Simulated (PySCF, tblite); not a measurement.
**Ge2H10NSi2 radical: geometry, infrared bands and EPR parameters**

Aim: predict the infrared bands and EPR parameters of Ge2H10NSi2 radical (`[SiH2]N[SiH2][GeH2][GeH3]`).

Programs: tblite 0.8.0 and PySCF 2.14.0, with density-fitted response routines of our own. Each step states its level of theory. These are calculated values for one molecule in the gas phase, unless marked as measured. Atoms count from 0, in the outputs and in this text.

**1. The molecule as given**

15 atoms, charge 0, multiplicity 2; geometry from: force field or distance geometry start.

Bonds of the start (Å): Si0–N1 1.81, N1–Si2 1.79, Si2–Ge3 2.31, Ge3–Ge4 2.39, Si0–H5 1.46, Si0–H6 1.47, N1–H7 1.04, Si2–H8 1.47, Si2–H9 1.47, Ge3–H10 1.55, Ge3–H11 1.56, Ge4–H12 1.55, Ge4–H13 1.55, Ge4–H14 1.56.

**2. Geometry optimisation with GFN2-xTB**

What the job is given:

```
{"job": {"kind": "relax", "xc": "GFN2-xTB", "basis": "xTB"}, "charge": 0, "multiplicity": 2}
Si     2.195400     0.881000     1.059400
N      1.321600     1.258700    -0.475700
Si     0.925900    -0.305500    -1.251600
Ge    -0.697000    -1.416300    -0.037200
Ge    -2.528800     0.057800     0.388100
H      3.472800     0.246600     0.755800
H      2.420200     2.133200     1.800900
H      0.430100     1.714500    -0.200300
H      2.124400    -1.141900    -1.385900
H      0.374100    -0.029900    -2.590900
H     -1.191300    -2.663100    -0.823100
H     -0.093300    -1.876900     1.326400
H     -3.622200    -0.675800     1.210900
H     -2.013900     1.288500     1.172300
H     -3.122400     0.537100    -0.971000
```

Started as:

```console
$ OMP_NUM_THREADS=1 python probes_run.py task.json out
```

This one command runs all jobs of the session in turn.

Output:

```text
step      E/eV     max force
  0    -416.31274    1.718
  1    -416.40329    1.261
  2    -416.54521    1.128
  3    -416.59537    0.936
  4    -416.67671    0.451
  5    -416.69357    0.343
  6    -416.71391    0.377
  7    -416.72696    0.375
  8    -416.74339    0.320
  9    -416.75704    0.330
 10    -416.76808    0.216
 11    -416.77377    0.254
 12    -416.77737    0.209
 13    -416.78172    0.207
 14    -416.78597    0.200
 15    -416.78903    0.147
 16    -416.79072    0.098
 17    -416.79181    0.101
 18    -416.79300    0.118
 19    -416.79475    0.181
 20    -416.79696    0.190
 21    -416.79919    0.135
 22    -416.80108    0.145
 23    -416.80294    0.123
 24    -416.80501    0.163
 25    -416.80742    0.170
 26    -416.80962    0.138
 27    -416.81166    0.134
 28    -416.81358    0.157
 29    -416.81552    0.148
 30    -416.81682    0.082
 31    -416.81771    0.078
 32    -416.81856    0.084
 33    -416.81993    0.140
 34    -416.82174    0.161
 35    -416.82370    0.127
 36    -416.82530    0.106
 37    -416.82663    0.104
 38    -416.82793    0.138
 39    -416.83001    0.176
 40    -416.83289    0.150
 41    -416.83690    0.142
 42    -416.83831    0.100
 43    -416.83980    0.150
 44    -416.84104    0.092
 45    -416.84373    0.143
 46    -416.84945    0.282
 47    -416.85525    0.333
 48    -416.85926    0.226
 49    -416.86368    0.193
 50    -416.86583    0.146
 51    -416.86768    0.187
 52    -416.87181    0.205
 53    -416.87703    0.325
 54    -416.88546    0.305
 55    -416.88341    0.976
 56    -416.89855    0.156
 57    -416.90219    0.146
 58    -416.90556    0.294
 59    -416.90832    0.171
 60    -416.91169    0.164
 61    -416.92240    0.170
 62    -416.93011    0.337
 63    -416.93285    0.587
 64    -416.93791    0.156
 65    -416.93988    0.114
 66    -416.94213    0.177
 67    -416.94501    0.154
 68    -416.94841    0.146
 69    -416.95155    0.120
 70    -416.95400    0.114
 71    -416.95601    0.105
 72    -416.95850    0.096
 73    -416.96181    0.094
 74    -416.96562    0.124
 75    -416.96892    0.119
 76    -416.97123    0.101
 77    -416.97293    0.112
 78    -416.97405    0.162
 79    -416.97622    0.120
 80    -416.97939    0.111
 81    -416.98261    0.089
 82    -416.98417    0.063
 83    -416.98486    0.065
 84    -416.98534    0.069
 85    -416.98627    0.076
 86    -416.98750    0.109
 87    -416.98895    0.102
 88    -416.98978    0.054
 89    -416.99014    0.047
 90    -416.99042    0.050
 91    -416.99086    0.059
 92    -416.99153    0.081
 93    -416.99236    0.072
 94    -416.99306    0.055
 95    -416.99355    0.056
 96    -416.99404    0.053
 97    -416.99468    0.059
 98    -416.99538    0.058
 99    -416.99603    0.070
100    -416.99664    0.064
101    -416.99735    0.072
102    -416.99823    0.067
103    -416.99930    0.075
104    -417.00044    0.077
105    -417.00135    0.062
106    -417.00196    0.060
107    -417.00229    0.044
108    -417.00251    0.037
109    -417.00276    0.036
110    -417.00312    0.037
111    -417.00353    0.040
112    -417.00388    0.033
113    -417.00410    0.031
114    -417.00424    0.025
115    -417.00435    0.025
116    -417.00448    0.021
117    -417.00464    0.022
118    -417.00486    0.029
119    -417.00507    0.027
120    -417.00521    0.022
121    -417.00529    0.020
122    -417.00534    0.016
123    -417.00540    0.019
124    -417.00548    0.023
125    -417.00557    0.022
126    -417.00564    0.017
127    -417.00571    0.019
128    -417.00581    0.017
129    -417.00595    0.027
130    -417.00610    0.037
131    -417.00626    0.036
132    -417.00640    0.025
133    -417.00652    0.021
134    -417.00660    0.021
135    -417.00668    0.022
136    -417.00677    0.022
137    -417.00689    0.029
138    -417.00703    0.029
139    -417.00714    0.024
140    -417.00721    0.020
141    -417.00724    0.015
142    -417.00728    0.014
143    -417.00731    0.015
144    -417.00735    0.015
145    -417.00739    0.018
146    -417.00745    0.020
147    -417.00751    0.018
148    -417.00757    0.018
149    -417.00760    0.012
150    -417.00762    0.009
```

Along the way: (not every step is listed)

| step | energy from step 0 (eV) | largest force (eV/Å) |
| --- | --- | --- |
| 0 | 0.0000 | 1.7179 |
| 1 | -0.0906 | 1.2608 |
| 2 | -0.2325 | 1.1282 |
| 3 | -0.2826 | 0.9359 |
| 4 | -0.3640 | 0.4514 |
| 5 | -0.3808 | 0.3432 |
| 6 | -0.4012 | 0.3770 |
| 7 | -0.4142 | 0.3754 |
| 8 | -0.4306 | 0.3202 |
| 21 | -0.4864 | 0.1354 |
| 34 | -0.5090 | 0.1612 |
| 47 | -0.5425 | 0.3328 |
| 60 | -0.5990 | 0.1644 |
| 73 | -0.6491 | 0.0936 |
| 86 | -0.6748 | 0.1088 |
| 99 | -0.6833 | 0.0696 |
| 112 | -0.6911 | 0.0329 |
| 125 | -0.6928 | 0.0224 |
| 138 | -0.6943 | 0.0295 |
| 145 | -0.6946 | 0.0179 |
| 146 | -0.6947 | 0.0204 |
| 147 | -0.6948 | 0.0177 |
| 148 | -0.6948 | 0.0180 |
| 149 | -0.6949 | 0.0122 |
| 150 | -0.6949 | 0.0092 |

Distances of close pairs at the start and the end, largest changes first:

| bond | before (Å) | after (Å) | change (Å) |
| --- | --- | --- | --- |
| Si0–N1 | 1.806 | 1.735 | -0.071 |
| N1–Si2 | 1.790 | 1.729 | -0.062 |
| Ge4–H14 | 1.559 | 1.507 | -0.052 |
| Ge4–H12 | 1.553 | 1.507 | -0.045 |
| Ge4–H13 | 1.547 | 1.506 | -0.042 |
| Ge3–H11 | 1.561 | 1.519 | -0.041 |
| N1–H7 | 1.038 | 1.008 | -0.030 |
| Si2–Ge3 | 2.311 | 2.337 | +0.026 |

The end geometry stands in the next job.

**3. Infrared spectrum with GFN2-xTB**

What the job is given:

```
{"job": {"kind": "ir", "xc": "GFN2-xTB", "basis": "xTB"}, "charge": 0, "multiplicity": 2}
Si     1.409074     1.055819     1.125917
N      1.653318     0.933898    -0.587283
Si     1.019656    -0.327990    -1.584765
Ge    -0.542010    -1.270361    -0.123372
Ge    -2.404270    -0.026189     0.687944
H      2.308818     0.149497     1.853280
H      1.627744     2.457955     1.495128
H      2.290038     1.590401    -1.011827
H      2.077872    -1.261418    -1.991458
H      0.444861     0.263888    -2.797614
H     -1.208923    -2.467466    -0.807336
H      0.061436    -2.003317     1.062838
H     -3.418996    -0.822544     1.467803
H     -2.090009     1.135894     1.592351
H     -3.233023     0.599923    -0.403517
```

Output:

```text
mode    cm-1     km/mol
  1     -52.9      0.03
  2      53.7      0.05
  3      55.7      0.41
  4      76.5      1.64
  5      97.5      2.86
  6     117.7      1.33
  7     239.3      0.86
  8     259.5      6.92
  9     310.6     43.00
 10     358.0     25.10
 11     363.9     16.52
 12     382.1     15.74
 13     385.2     21.92
 14     438.8     39.61
 15     538.8     14.09
 16     546.2     56.55
 17     579.1    415.38
 18     596.6    209.78
 19     633.6    137.13
 20     655.0    271.42
 21     726.4    283.92
 22     785.9    404.33
 23     808.8    287.43
 24     814.6    312.44
 25     876.3    128.43
 26     879.5    125.43
 27     898.3    241.43
 28     955.7    150.11
 29    1160.6    153.67
 30    1763.9    516.30
 31    1845.7    437.86
 32    1870.4    336.74
 33    1967.5    595.08
 34    1974.4    632.50
 35    2173.3    143.12
 36    2188.9    517.92
 37    2210.8    302.10
 38    2218.3    367.08
 39    3429.2      3.45
```

The strongest bands and the atoms that carry them (share of the mass-weighted mode):

| cm⁻¹ | km/mol | atoms |
| --- | --- | --- |
| 579 | 415.4 | H11 48 %, H8 15 % |
| 786 | 404.3 | N1 23 %, H9 16 %, H8 15 %, Si0 14 % |
| 1764 | 516.3 | H10 83 %, H11 15 % |
| 1846 | 437.9 | H11 76 %, H10 16 % |
| 1968 | 595.1 | H12 58 %, H14 33 % |
| 1974 | 632.5 | H13 61 %, H14 35 % |
| 2189 | 517.9 | H8 74 %, H9 14 % |
| 2218 | 367.1 | H6 93 % |

**4. EPR parameters: B3LYP/def2-TZVP-core+pcH-1**

Same as in step 3 but for these lines:

```diff
@@ -1,2 +1,2 @@
-{"job": {"kind": "ir", "xc": "GFN2-xTB", "basis": "xTB"}, "charge": 0, "multiplicity": 2}
+{"job": {"kind": "epr", "basis": "pcH-1"}, "charge": 0, "multiplicity": 2}
 Si     1.409074     1.055819     1.125917
```

Level: UKS B3LYP, def2-TZVP-core on Ge, pcH-1 on H N Si, non-relativistic, mean-field spin-orbit, GIAO.

Output:

```text
UKS, coarse grid
  cycle   1  E = -4793.74459455  |g| = 1.87e+00
  cycle   2  E = -4793.58318512  |g| = 1.28e+00
  cycle   3  E = -4793.78108478  |g| = 6.27e-01
  cycle   4  E = -4793.88828478  |g| = 1.61e-01
  cycle   5  E = -4793.89718939  |g| = 3.70e-02
  cycle   6  E = -4793.89768464  |g| = 6.69e-03
  cycle   7  E = -4793.89771022  |g| = 1.66e-03
  cycle   8  E = -4793.89771117  |g| = 1.01e-03
  cycle   9  E = -4793.89771009  |g| = 4.27e-04
UKS, final grid
  cycle   1  E = -4793.89773579  |g| = 3.32e-04
  cycle   2  E = -4793.89773574  |g| = 4.94e-04
  cycle   3  E = -4793.89773584  |g| = 5.62e-05
  cycle   4  E = -4793.89773584  |g| = 3.54e-05
  cycle   5  E = -4793.89773584  |g| = 9.93e-06
E = -4793.89773584 Eh   <S^2> = 0.7515 (exact 0.7500)
g shifts (ppm)      1          2          3
  rmc          -144       -144       -144
  gc             -0          5         19
  oz_so       -2622       -483       1740
  total       -2766       -622       1615
hyperfine (MHz)  atom isotope    a_iso     a_fc   dipolar eigenvalues
    0  29Si    -567.40    -568.38   -158.73     77.37     81.36
    1   14N      14.61      14.59     -3.36     -3.16      6.52
    2  29Si     -16.00     -16.02     -2.88      1.29      1.59
    3  73Ge      -0.15      -0.07     -0.43     -0.01      0.44
    4  73Ge     -14.38     -14.43     -1.10      0.29      0.80
    5    1H     118.76     118.75     -8.52      1.02      7.50
    6    1H      34.01      34.00     -8.36     -0.24      8.60
    7    1H      33.10      33.08     -5.38     -1.66      7.04
    8    1H      -1.52      -1.52     -1.17     -0.87      2.04
    9    1H       7.21       7.22     -1.29     -0.86      2.15
   10    1H      37.36      37.36     -0.67     -0.61      1.28
   11    1H      21.50      21.50     -2.59     -1.76      4.34
   12    1H      12.44      12.44     -0.79     -0.58      1.37
   13    1H       9.53       9.54     -3.06     -1.70      4.77
   14    1H       7.22       7.22     -0.91     -0.66      1.57
```

It took 6.5 min on 1 thread of Arm Neoverse V2, shared host; peak memory 1.5 GiB.

Principal g values 1.99955, 2.00170, 2.00393; g(iso) = 2.00173, against 2.00232 for a free electron.

Mean a(iso) over the nuclei that a row names, and the largest dipolar term of the row (other rows stand at the frozen geometry):

| nuclei | isotope | a(iso) (MHz) | a(iso) (G, at g = 2.0023) | largest dipolar term (MHz) |
| --- | --- | --- | --- | --- |
| Si0 | 29Si | -567.4 | -202.5 | -158.7 |
| H5, H6 | 1H | 76.4 | 27.3 | 8.6 |
| H7 | 1H | 33.1 | 11.8 | 7.0 |
| H10, H11 | 1H | 29.4 | 10.5 | 4.3 |
| Si2 | 29Si | -16.0 | -5.7 | -2.9 |
| N1 | 14N | 14.6 | 5.2 | 6.5 |
| Ge4 | 73Ge | -14.4 | -5.1 | -1.1 |
| H12, H13, H14 | 1H | 9.7 | 3.5 | 4.8 |
| H8, H9 | 1H | 2.8 | 1.0 | 2.2 |
| Ge3 | 73Ge | -0.2 | -0.1 | 0.4 |

Mulliken spin populations:

Si0 0.83; N1 0.04; Si2 0.00; Ge3 0.01; Ge4 0.00; H5 0.05; H6 0.01; H7 0.01; H8 0.00; H9 0.01; H10 0.02; H11 0.01; H12 0.01; H13 0.00; H14 0.00

In first order the couplings over 0.8 MHz of 1H, 14N give 648 distinct lines over 110.2 G, if the averaged nuclei exchange fast; the same motion can average rows kept apart here too.

Orbitals, density, ELF and potential are computed afterwards from the orbital file.

ELF in a plane through or near 5 of the atoms.

Values, 10 rows by 14 columns:
```
0.00 0.00 0.00 0.00 0.00 0.00 0.00 0.00 0.00 0.00 0.00 0.00 0.00 0.00
0.00 0.00 0.00 0.00 0.37 0.75 0.09 0.00 0.00 0.00 0.00 0.00 0.00 0.00
0.00 0.00 0.00 0.27 0.99 1.00 0.72 0.05 0.10 0.97 0.50 0.00 0.00 0.00
0.00 0.00 0.00 0.03 0.43 0.79 0.64 0.29 0.74 1.00 0.79 0.04 0.01 0.00
0.00 0.00 0.00 0.31 0.58 0.87 0.48 0.09 0.32 0.40 0.17 0.79 0.42 0.00
0.00 0.00 0.00 0.33 0.67 0.86 0.28 0.43 0.72 0.16 0.22 0.41 0.16 0.00
0.00 0.00 0.00 0.01 0.23 0.67 0.23 0.67 0.28 0.12 0.04 0.01 0.00 0.00
0.00 0.00 0.00 0.19 0.69 0.43 0.20 0.06 0.15 0.14 0.01 0.00 0.00 0.00
0.00 0.00 0.00 0.01 0.09 0.04 0.01 0.00 0.02 0.01 0.00 0.00 0.00 0.00
0.00 0.00 0.00 0.00 0.00 0.00 0.00 0.00 0.00 0.00 0.00 0.00 0.00 0.00
```
The map spans 12.7 Å across and 10.7 Å up, centred on the molecule. Atoms in the plane (x, y in Å): N1 (-1.9, 0.2), Si2 (-1.3, -1.4), Ge4 (2.4, 0.4), H6 (-1.8, 2.8), H13 (2.1, 1.9).

On the surface of density 0.002 e/bohr³ the electrostatic potential runs from -0.15 V near N1 to 1.70 V near H7.

The spin density lies nearest to Si0 58 %; H5 12 %; H6 8 %; N1 6 %.

**5. Summary of results**

```
                                                                  quantity                    value
                                 strongest single infrared mode (GFN2-xTB)    1974 cm⁻¹, 632 km/mol
                                              zero-point energy (GFN2-xTB)            51.8 kcal/mol
                                                            g(iso) (B3LYP)                  2.00173
                                                                      ⟨S²⟩       0.752 (exact 0.75)
                                        largest a(iso) (averaged by class)  29Si on Si0, -567.4 MHz
potential on the surface of density 0.002 e/bohr³, 1st and 99th percentile       -0.15 V and 1.70 V
```

What this shows: Over 150 steps the energy fell by 0.695 eV; of the close pairs, Si0–N1 changed most, 1.806 to 1.735 Å. The lowest mode is imaginary (53i cm⁻¹), so the xTB geometry is not a minimum: the zero-point energy counts the real modes alone, and all values at this geometry belong to a saddle point. The strongest single mode, at 1974 cm⁻¹, moves mainly H13 and H14. Unscaled tight-binding wavenumbers are off by several per cent, some by more. Its intensities can rank the bands wrongly. Si0 carries the largest spin population, 0.83 e. The isotropic g lies 0.6 ppt below the free-electron value. The hyperfine terms hold no scalar relativity, which the heavier nuclei need.
